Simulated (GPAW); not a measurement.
RhN:

```
Rh N
1.0
     2.66640    0.00000    0.00000
     0.00000    2.66640    0.00000
     0.00000    0.00000    2.66640
Rh N
1 1
Direct
  0.00000 0.00000 0.00000
  0.50000 0.50000 0.50000
```

The cell comes from a database or a generator and needn't be the stable form of this composition.

| Property | Result |
| --- | --- |
| Program | GPAW 26.7.0 |
| Task | relaxation of cell and atoms |
| Functional | PBE |
| Potentials or basis | GPAW PAW data sets (gpaw-data 1.2.1) |
| Cutoff | 800 eV |
| Basis | pw |
| k mesh | 10 × 10 × 10 |
| Occupations | fermi-dirac, width 0.05 eV |
| Spin | no spin polarisation |

At the start: pressure 17.3 GPa; volume 9.48 Å³/atom.

Problem. Where does the relaxation end?

Solution. Over 4 steps the energy falls by 30.0 meV/atom and the volume is 10.03 Å³/atom (+5.8 %); space group Pm-3m (No. 221, to 0.05 Å).

Step by step:
```tsv
step	energy change (eV)	largest force (eV/Å)	pressure (GPa)	volume (Å³)
1	0.0000	0.0000	17.26	18.96
2	-0.0370	0.0000	10.06	19.38
3	-0.0597	0.0000	0.69	20.01
4	-0.0600	0.0000	0.04	20.06
```

Final structure:
```xyz
2
Lattice="2.7172 0.0000 0.0000 0.0000 2.7172 0.0000 0.0000 0.0000 2.7172" Properties=species:S:1:pos:R:3 pbc="T T T"
Rh    0.0000    0.0000    0.0000
N     1.3586    1.3586    1.3586
```

Caveat: the real-space grid changes only in steps as the cell moves.

The PBE cell relaxation behind this (2 atoms in its input) took 86 s of wall time on one thread of Arm Neoverse V1. The host was shared, so the time is rough.
